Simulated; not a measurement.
# B14As11: melt and quench, part 3 of 4

The task, for B14As11: follow a random packing through a hot liquid and a fast quench, and see what structure it leaves.

DFT PBE, scalar-relativistic, plane waves, PAW. Earlier steps stand in the parts before.

### Step 8. A single point on the frame at 2880 K

The electrons keep the Fermi-Dirac width of that temperature.

input.yaml reads:

```yaml
crystal:
  lattice:
    - [7.176888, -0.15729, 0.045335]
    - [-0.15729, 7.26465, 0.016592]
    - [0.045335, 0.016592, 7.632613]
  atoms:
    - { symbol: B, position: [0.6446868085, 0.7795327661, 0.1701109081] }
    - { symbol: B, position: [0.7937225774, 0.1973010256, 0.9075527484] }
    - { symbol: B, position: [0.9365914471, 0.2699595796, 0.0647836285] }
    - { symbol: B, position: [0.0367606063, 0.0522980002, 0.1966048843] }
    - { symbol: B, position: [0.8256195728, 0.9477944601, 0.2060399924] }
    - { symbol: B, position: [0.5044842569, 0.1243472754, 0.9580726206] }
    - { symbol: B, position: [0.3562015665, 0.9074572175, 0.035421529] }
    - { symbol: B, position: [0.5794957221, 0.9294605033, 0.8626435433] }
    - { symbol: B, position: [0.5354582906, 0.3527630038, 0.7696320269] }
    - { symbol: B, position: [0.3845797444, 0.4927722838, 0.035771491] }
    - { symbol: B, position: [0.5068754628, 0.7209283803, 0.0248610633] }
    - { symbol: B, position: [0.7735156488, 0.7764976582, 0.3961732798] }
    - { symbol: B, position: [0.7211482512, 0.0755071589, 0.0681174859] }
    - { symbol: B, position: [0.6267044129, 0.5424056251, 0.05164205] }
    - { symbol: As, position: [0.8865757808, 0.7761949305, 0.6308112806] }
    - { symbol: As, position: [0.1364270244, 0.6113565514, 0.987054813] }
    - { symbol: As, position: [0.8838906718, 0.4836152259, 0.2090474861] }
    - { symbol: As, position: [0.2077722566, 0.8746234267, 0.5828995756] }
    - { symbol: As, position: [0.6685416697, 0.1580277967, 0.6505532544] }
    - { symbol: As, position: [0.0940818461, 0.9450387648, 0.963124349] }
    - { symbol: As, position: [0.4940974416, 0.3002585113, 0.1954731545] }
    - { symbol: As, position: [0.2796300163, 0.3093363931, 0.8315369732] }
    - { symbol: As, position: [0.5085900802, 0.6586071123, 0.4514184463] }
    - { symbol: As, position: [0.7620520131, 0.5022669626, 0.6927265555] }
    - { symbol: As, position: [0.1537806442, 0.1609277293, 0.3847549444] }
basis:
  ecutwfc: 420
kpoints:
  mp_grid: { grid: [3, 3, 3] }
hamiltonian:
  xc: pbe
scf:
  occupations: { method: fermi_dirac, width: 0.2482 }
output:
  forces: true
  stress: true
  eigenvalues: true
  populations: true
  write_density: true
  write_potential: true
  elf: true
  volumetric_format: npy
```

On the command line:

```
$ dft run input.yaml --threads 2 --pin off --max-ram 5120MiB --backend cpu --events-out ev --progress --plain --runs-dir out
```

The program printed:

```text
Warning: RAYON_NUM_THREADS=2 ignored (pool sized by the plan → 2); use --threads N
band count auto-derived: 136 (N_el = 207.0; filled up to band 104; 129 by the electrons, moments and atoms)
Engine: dft, aarch64-unknown-linux-gnu
Pseudopotentials: kind: paw
Pseudopotential: B, paw, valence charge 3, recommended cutoff 420 eV (normal), B.paw
Pseudopotential: As, paw, valence charge 15, recommended cutoff 420 eV (normal), As.paw
Functional definition: PBE
  parameter kappa = 0.804
  parameter beta = 0.06672455060314922
  exchange = pbe_x(kappa = kappa, mu = beta*pi^2/3)
  correlation = pbe_c(beta = beta)
Crystal: 25 atoms, lattice volume = 397.740 Å³
Basis set: ecut = 420 eV, 7787 PW (Γ), exchange–correlation on 96×100×108 points (8 copies of the dense FFT grid, shifted against one another)
Bands: 136, of which v1, the nominal top of the filled ones, is band 104 counted from 1 (103 counted from 0)
Symmetry: 1 space group operations
Space group: P1 (ITA 1), of the structure as read, at distance tolerance 7.4e-5 Å
k-points: 14 of 27 (time reversal used)
Non-local potential: B, projectors of the file, l = 0: 2, l = 1: 2, l = 2: 1
Non-local potential: As, projectors of the file, l = 0: 2, l = 1: 2, l = 2: 3, l = 3: 1
PAW form: soft (Blöchl's): semilocal exchange-correlation on the pseudo side does not see the compensation charge
PAW one-centre angular grid: B, 110 points (default); XC on 64 Gauss nodes
PAW one-centre angular grid: As, 590 points (default); XC on 64 Gauss nodes
Initial density: superposition of atomic densities (neutral atoms: chi_scale 0, normalization atom), corrected by the library's trained network
Initial wavefunctions: pseudopotential atomic-orbital guess
Functional: x = pbe(κ = 0.804, μ = 0.2195149727645171), c = pbe(β = 0.06672455060314922)
SCF iter   1: F=—  HF=-55579.139014 eV  |F-HF|=—  |Δ(HF+E_count)|=         —  Δρ=6.18e-3  dr2=4.97e-1  ethr=1.77e-3  ⟨swp⟩=5.7  Hψ=7296  notcnv=0
preconditioner: auto → LDOS  [metal: Δε(μ)=0.047 eV  Ē_g=9.633 eV  σ=0.248 eV  W_gap=0.05  n_scr=90 (ndim 8)  ℏωp=18.3 eV  f_vac=0.051  D(μ)=8.34/eV (n_scr^D=52)  β→1.0]
SCF iter   2: F=—  HF=-55579.079404 eV  |F-HF|=—  |Δ(HF+E_count)|=   5.96e-2  Δρ=2.59e-3  dr2=6.48e-2  ethr=2.40e-4  ⟨swp⟩=2.0  Hψ=2487  notcnv=0
SCF iter   3: F=—  HF=-55579.067545 eV  |F-HF|=—  |Δ(HF+E_count)|=   1.19e-2  Δρ=7.06e-4  dr2=5.39e-3  ethr=3.13e-5  ⟨swp⟩=2.0  Hψ=2489  notcnv=0
SCF iter   4: F=—  HF=-55579.066442 eV  |F-HF|=—  |Δ(HF+E_count)|=   1.10e-3  Δρ=1.36e-4  dr2=1.63e-4  ethr=2.60e-6  ⟨swp⟩=2.0  Hψ=2499  notcnv=0
SCF iter   5: F=—  HF=-55579.066450 eV  |F-HF|=—  |Δ(HF+E_count)|=   7.62e-6  Δρ=3.98e-5  dr2=9.57e-6  ethr=7.85e-8  ⟨swp⟩=2.0  Hψ=2619  notcnv=0
SCF iter   6: F=—  HF=-55579.066465 eV  |F-HF|=—  |Δ(HF+E_count)|=   1.54e-5  Δρ=1.09e-5  dr2=7.07e-7  ethr=4.62e-9  ⟨swp⟩=2.0  Hψ=2596  notcnv=0
SCF iter   7: F=-55579.066466 eV  HF=-55579.066466 eV  |F-HF|=1.08e-8  |Δ(HF+E_count)|=   2.86e-7  Δρ=3.28e-6  dr2=5.78e-8  ethr=4.83e-11  ⟨swp⟩=10.5  Hψ=12637  notcnv=0
SCF 1 converged in 7 iterations: F = -55579.066466 eV  dr2 = 5.78e-8
SCF converged after 7 iterations
Free energy (F): -55579.066466 eV
Harris-Foulkes:  -55579.066466 eV  (|F-HF|=1.08e-8)
Internal energy: -55577.328821 eV  (E = F + TS)
E sigma→0 (E₀):  -55578.197643 eV
Entropy (-TS):   -1.737644 eV (-69.506 meV/atom)
Fermi energy:    7.920961 eV
--- Per-component energies (eV) ---
  E_band       = -2889.044894
  E_kinetic    = 1781.369370
  E_local      = -22958.801426  (includes V_loc(G=0)·N_el)
  E_nonlocal   = -7204.709366
  E_hartree    = 12178.817731
  E_xc         = -1308.542802
  E_vxc        = -1388.170067  (∫ρ·V_xc dr)
  E_paw        = -21281.934733  (= ΣΔE_a)
  E_vpaw       = 2523.630329  (= ΣTr[D̂ρ^β])
  E_aug_tail   = 0.000049  (compensation charges beyond the density's cutoff)
  E_ewald      = -16783.527645
  E_smearing   = -1.737644  (= −TS)
  E_closure    = 0.000000  (closes the sum)
  Σ components = -55579.066466   (vs F -55579.066466, Δ=0.00e0)
--- Forces (eV/Å), atoms counted from 1 ---
  atom   1  B      2.86710896     0.95095620     3.05151567
  atom   2  B     -0.03398459     0.87354017    -2.58307960
  atom   3  B      0.02128115    -2.65239851    -0.52038688
  atom   4  B     -1.94762863     0.76969910    -1.43687233
  atom   5  B     -0.71282530    -2.06221981     2.02792042
  atom   6  B     -0.65404194     0.11488034     0.71067231
  atom   7  B      3.02922118     0.14717640    -1.45581460
  atom   8  B     -0.74938922    -0.43470121     1.29899259
  atom   9  B      0.06539806     0.35786260     0.96133439
  atom  10  B      0.39958041     0.73609580    -0.39323462
  atom  11  B     -2.81447727     1.72435723    -2.78582089
  atom  12  B     -1.32192918     1.21184186    -2.69479047
  atom  13  B     -1.23197377    -0.78132765     0.28103985
  atom  14  B      1.22012498    -0.21053777     0.54124793
  atom  15  As     0.81981509     3.91328418    -0.98627101
  atom  16  As    -0.82321073    -0.73753147     0.29341525
  atom  17  As    -0.62006878     1.04482690    -0.01815416
  atom  18  As     1.24280346     0.39518264    -0.16834976
  atom  19  As     1.49426621    -2.54890824    -0.17577988
  atom  20  As    -0.01466420     0.15472443    -0.79790726
  atom  21  As    -0.61152445    -0.57674270     1.74228680
  atom  22  As    -0.70870123    -0.25849547     0.21603157
  atom  23  As     0.02550765    -0.29504635    -0.11388621
  atom  24  As    -0.62985633    -2.56843367     0.69324069
  atom  25  As     1.68919924     0.73184529     2.31270014
  max |Σ_I F_I| component: 6.97e-5 eV/Å
--- Stress (GPa, compression-positive) ---
        2.742188       0.418236      -0.840402
        0.418236       5.975205       3.325923
       -0.840402       3.325923       1.972132
  P = ⅓ Tr σ = 3.5632 GPa (35.632 kbar)
--- Band table (eV; the first three rows and the last of 14) ---
  k-point 0: bands = ["-28.3472", "-28.2219", "-28.2216", "-28.2137", "-28.1924", "-28.1459", "-28.1245", "-28.1069", "-28.1037", "-28.0971", "-28.0915", "-28.0696", "-28.0695", "-28.0623", "-28.0581", "-28.0500", "-28.0148", "-28.0105", "-27.9961", "-27.9943", "-27.9907", "-27.9771", "-27.9268", "-27.9019", "-27.8893", "-27.8847", "-27.8729", "-27.8516", "-27.8455", "-27.8374", "-27.8277", "-27.8217", "-27.8082", "-27.8064", "-27.8026", "-27.7995", "-27.7945", "-27.7908", "-27.7787", "-27.7709", "-27.7591", "-27.7579", "-27.7578", "-27.7486", "-27.7351", "-27.7093", "-27.6986", "-27.6950", "-27.6892", "-27.6656", "-27.5130", "-27.5116", "-27.4103", "-27.3819", "-27.3593", "-7.0885", "-5.9646", "-5.5361", "-5.1287", "-4.7876", "-4.2320", "-4.1643", "-3.4663", "-3.3222", "-3.2057", "-2.7312", "-2.2990", "-2.0061", "-1.6782", "-1.1048", "0.1698", "0.5927", "0.9621", "1.3479", "1.8259", "2.1465", "2.3612", "2.5620", "2.6233", "2.8919", "3.0108", "3.4707", "3.7660", "3.8479", "3.9566", "4.1745", "4.2036", "4.4157", "4.8905", "5.0268", "5.4047", "5.6887", "5.8290", "5.9780", "6.0657", "6.2211", "6.3443", "6.6916", "6.9440", "7.0741", "7.1998", "7.2991", "7.6967", "7.7105", "7.9458", "8.0973", "8.4049", "8.7220", "9.0014", "9.2109", "9.6071", "9.8148", "9.9937", "10.0459", "10.5095", "10.6435", "10.8001", "10.8991", "11.0480", "11.2685", "11.6507", "11.7056", "12.0625", "12.2025", "12.2672", "12.7153", "12.8641", "13.0718", "13.3257", "13.4423", "13.7596", "13.8605", "14.1154", "14.1641", "14.4712", "14.6502"]
  k-point 1: bands = ["-28.3472", "-28.2219", "-28.2216", "-28.2137", "-28.1924", "-28.1459", "-28.1245", "-28.1069", "-28.1037", "-28.0971", "-28.0915", "-28.0696", "-28.0695", "-28.0623", "-28.0581", "-28.0500", "-28.0148", "-28.0105", "-27.9961", "-27.9943", "-27.9907", "-27.9771", "-27.9268", "-27.9019", "-27.8893", "-27.8847", "-27.8729", "-27.8516", "-27.8455", "-27.8374", "-27.8277", "-27.8217", "-27.8082", "-27.8064", "-27.8026", "-27.7995", "-27.7945", "-27.7908", "-27.7787", "-27.7709", "-27.7591", "-27.7579", "-27.7578", "-27.7486", "-27.7351", "-27.7093", "-27.6986", "-27.6950", "-27.6892", "-27.6656", "-27.5130", "-27.5116", "-27.4103", "-27.3819", "-27.3593", "-7.0054", "-6.2015", "-5.4400", "-5.0354", "-4.7548", "-4.2824", "-4.1538", "-3.8102", "-3.2077", "-3.0087", "-2.7064", "-2.3704", "-1.9828", "-1.6511", "-1.0517", "0.1043", "0.7431", "1.0052", "1.4203", "1.8050", "2.0588", "2.3810", "2.7180", "2.7368", "2.9436", "3.1493", "3.3508", "3.5730", "3.6700", "3.8467", "4.0466", "4.3476", "4.5236", "4.6947", "4.8548", "5.2243", "5.4727", "5.6982", "5.8410", "6.1215", "6.3659", "6.4895", "6.5892", "6.8663", "6.9917", "7.2260", "7.3299", "7.6843", "7.7484", "8.0243", "8.2708", "8.5620", "8.8039", "8.9356", "9.2273", "9.5584", "9.7332", "10.1000", "10.1845", "10.5609", "10.7237", "10.8855", "11.1434", "11.2222", "11.4043", "11.5809", "11.7854", "12.0531", "12.2361", "12.4520", "12.6873", "12.8867", "13.1852", "13.3910", "13.4483", "13.5692", "13.9515", "14.0531", "14.3376", "14.4609", "14.6586"]
  k-point 2: bands = ["-28.3472", "-28.2219", "-28.2216", "-28.2137", "-28.1923", "-28.1459", "-28.1245", "-28.1070", "-28.1037", "-28.0971", "-28.0916", "-28.0696", "-28.0695", "-28.0623", "-28.0581", "-28.0499", "-28.0148", "-28.0105", "-27.9961", "-27.9943", "-27.9907", "-27.9771", "-27.9268", "-27.9018", "-27.8893", "-27.8847", "-27.8729", "-27.8516", "-27.8455", "-27.8374", "-27.8277", "-27.8217", "-27.8081", "-27.8065", "-27.8027", "-27.7995", "-27.7944", "-27.7909", "-27.7787", "-27.7709", "-27.7591", "-27.7579", "-27.7578", "-27.7486", "-27.7351", "-27.7094", "-27.6986", "-27.6950", "-27.6892", "-27.6656", "-27.5130", "-27.5116", "-27.4103", "-27.3819", "-27.3593", "-6.9072", "-6.1061", "-5.8327", "-5.1068", "-4.6549", "-4.3789", "-4.0244", "-3.6241", "-3.2852", "-3.2014", "-2.6455", "-2.1606", "-1.9873", "-1.3950", "-0.9453", "0.3163", "0.5261", "0.8844", "1.1634", "1.6691", "1.9523", "2.1900", "2.3480", "2.7786", "2.9589", "3.2361", "3.4739", "3.5927", "3.8083", "4.0390", "4.1296", "4.3578", "4.5042", "4.6734", "4.9665", "5.1163", "5.3113", "5.7360", "5.8562", "6.1019", "6.2286", "6.5111", "6.6323", "6.8320", "7.0276", "7.2429", "7.4875", "7.7721", "7.9829", "8.1524", "8.4465", "8.7073", "8.8586", "9.1049", "9.3900", "9.5086", "9.7191", "9.9356", "10.0933", "10.3946", "10.5992", "10.8168", "11.0288", "11.2288", "11.3319", "11.5007", "11.8132", "11.8852", "12.2634", "12.4639", "12.5167", "12.7280", "13.0017", "13.2604", "13.5124", "13.6716", "13.9179", "13.9882", "14.2413", "14.3028", "14.4457"]
  k-point 13: bands = ["-28.3472", "-28.2219", "-28.2216", "-28.2137", "-28.1923", "-28.1459", "-28.1245", "-28.1070", "-28.1037", "-28.0971", "-28.0916", "-28.0696", "-28.0695", "-28.0623", "-28.0581", "-28.0499", "-28.0148", "-28.0105", "-27.9961", "-27.9943", "-27.9908", "-27.9772", "-27.9268", "-27.9018", "-27.8893", "-27.8847", "-27.8729", "-27.8516", "-27.8454", "-27.8374", "-27.8277", "-27.8217", "-27.8082", "-27.8064", "-27.8027", "-27.7995", "-27.7944", "-27.7909", "-27.7787", "-27.7709", "-27.7591", "-27.7579", "-27.7578", "-27.7486", "-27.7351", "-27.7094", "-27.6986", "-27.6950", "-27.6892", "-27.6656", "-27.5130", "-27.5116", "-27.4103", "-27.3819", "-27.3593", "-6.7289", "-6.1262", "-5.7891", "-5.3284", "-4.9413", "-4.6674", "-4.1092", "-3.6900", "-2.9976", "-2.8218", "-2.4882", "-2.1367", "-1.5161", "-1.2452", "-1.0425", "0.0996", "0.4597", "0.8127", "1.2746", "1.4030", "1.9998", "2.2307", "2.3565", "2.6780", "2.9624", "3.0971", "3.2492", "3.5162", "3.6855", "3.8218", "4.0948", "4.4654", "4.6371", "4.7346", "5.0615", "5.3258", "5.4919", "5.6684", "5.7389", "5.9244", "6.1198", "6.2863", "6.6313", "6.7847", "7.0454", "7.1572", "7.3215", "7.6316", "7.9765", "8.3613", "8.3887", "8.5222", "8.7646", "9.1781", "9.4115", "9.7480", "9.9426", "10.1317", "10.2678", "10.3782", "10.6923", "10.9178", "11.2591", "11.4323", "11.5786", "11.7435", "11.8756", "12.0961", "12.2163", "12.4525", "12.7552", "12.8231", "13.0888", "13.2816", "13.4597", "13.6129", "13.8379", "14.0610", "14.1439", "14.5142", "14.7427"]
--- Löwdin populations: 25 sites ---
  site symbol       q [e]
     0      B      2.8830
     1      B      3.1488
     2      B      3.2057
     3      B      3.3897
     4      B      3.1466
     5      B      3.2099
     6      B      3.0584
     7      B      3.0684
     8      B      3.3549
     9      B      3.3110
    10      B      3.2321
    11      B      3.2715
    12      B      3.0354
    13      B      3.1104
    14     As     14.6734
    15     As     14.6966
    16     As     14.6218
    17     As     14.9918
    18     As     14.6137
    19     As     14.5546
    20     As     14.5748
    21     As     14.6156
    22     As     14.8203
    23     As     14.7052
    24     As     14.7878
  spilling = 0.004438 (of n_electrons = 207.000000)
```

Run time: 72 s. Hardware: 2 threads of Arm Neoverse V1, shared host; peak memory 1.2 GiB.

Per atom:

```csv
atom,Löwdin electrons
B1,2.88
B2,3.15
B3,3.21
B4,3.39
B5,3.15
B6,3.21
B7,3.06
B8,3.07
B9,3.35
B10,3.31
B11,3.23
B12,3.27
B13,3.04
B14,3.11
As15,14.67
As16,14.70
As17,14.62
As18,14.99
As19,14.61
As20,14.55
As21,14.57
As22,14.62
As23,14.82
As24,14.71
As25,14.79
```

The Löwdin counts miss 0.92 of the 207 electrons, which the atomic orbitals do not span, so they are no charges.

Density in a lattice plane of the grid's cell (edges 7.27 and 7.63 Å, at 0.494 of the third edge), which holds B and As.

Values in e/Å³, 12 rows by 12 columns:
```
 0.72  0.76  0.59  0.38  0.24  0.23  0.22  0.21  0.27  0.38  0.47  0.56
 0.45  0.34  0.32  0.45  0.66  0.48  0.15  0.05  0.05  0.11  0.27  0.41
 0.18  0.16  0.21  0.48  0.68  0.57  0.16  0.04  0.03  0.04  0.10  0.17
 0.09  0.15  0.23  0.30  0.34  0.22  0.10  0.07  0.07  0.05  0.05  0.06
 0.05  0.10  0.14  0.11  0.07  0.06  0.11  0.29  0.42  0.23  0.08  0.04
 0.03  0.04  0.05  0.03  0.03  0.05  0.24  2.38 11.32  1.21  0.17  0.04
 0.01  0.02  0.03  0.05  0.06  0.07  0.28  3.20 16.61  1.54  0.17  0.03
 0.01  0.03  0.11  0.32  0.35  0.17  0.16  0.38  0.55  0.30  0.10  0.03
 0.02  0.06  0.35  4.53  6.96  0.51  0.13  0.11  0.15  0.17  0.11  0.04
 0.07  0.11  0.47  9.20 15.04  0.80  0.28  0.18  0.24  0.37  0.26  0.12
 0.22  0.31  0.47  0.67  0.71  0.59  0.66  0.61  0.65  0.78  0.52  0.25
 0.51  0.67  0.66  0.35  0.19  0.33  0.62  0.72  0.74  0.60  0.60  0.40
```
Columns run along the first of these edges and rows up along the second, over one cell in 12 and 12 even steps from the bottom left corner. Atoms in the plane (fractional): B at (0.12, 0.96), B at (0.72, 0.02), As at (0.30, 0.20), As at (0.66, 0.45).

ELF in the same plane.

Ten even steps from ' ' (0.01) to '@' (0.85):
```
@@%%..  --**==::..::==**##%%##++++%%%%##**##
@@@@++--**##**======--::::--==++##%%@@%%**%%
@@@@##******########++::    ..::++##%%##++**
##**==----++**====**##==..      ::==********
**==::::--++**--::++##==..        ..--++****
====--==++**##**++****--..          ....----
::==++++********++==::....::----::..      ..
..--++****++==--::....::==**####**==::      
  ::==++==--..      ..++##%%########++::    
    ......          ==%%%%**====**##**--..  
                  ..++%%%%++--::==##**==..  
        ..--====::::==%%%%##==--++**++--..  
      ::++%%%%%%##==--++%%%%##****++==::    
    ..++%%@@%%%%%%**--::==****++==--::..    
    ..++%%##++==****==......::::------::..  
    ..++##++::::--**==::......--++****==::..
....::++**++::::==****++------++##%%%%**--..
--==++######**++**##%%######**==++%%%%**==::
++****##%%##++====**%%%%@@@@##..  ==##**==--
####::..++##==..::==**%%@@@@%%::  ==##**==++
```
Columns run along the first of these edges and rows up along the second, over one cell in 22 and 20 even steps from the bottom left corner. Atoms in the plane (fractional): B at (0.12, 0.96), B at (0.72, 0.02), As at (0.30, 0.20), As at (0.66, 0.45).

Both are smooth fields of the valence electrons: close to the nuclei they are not physical.

Outside the cores ELF peaks at 0.93 between the atoms, 0.9 Å from B; 0.93 on the B–B line, 0.8 Å from B; 0.89 on the B–As line, 0.7 Å from B.

[end of part 3 of 4]
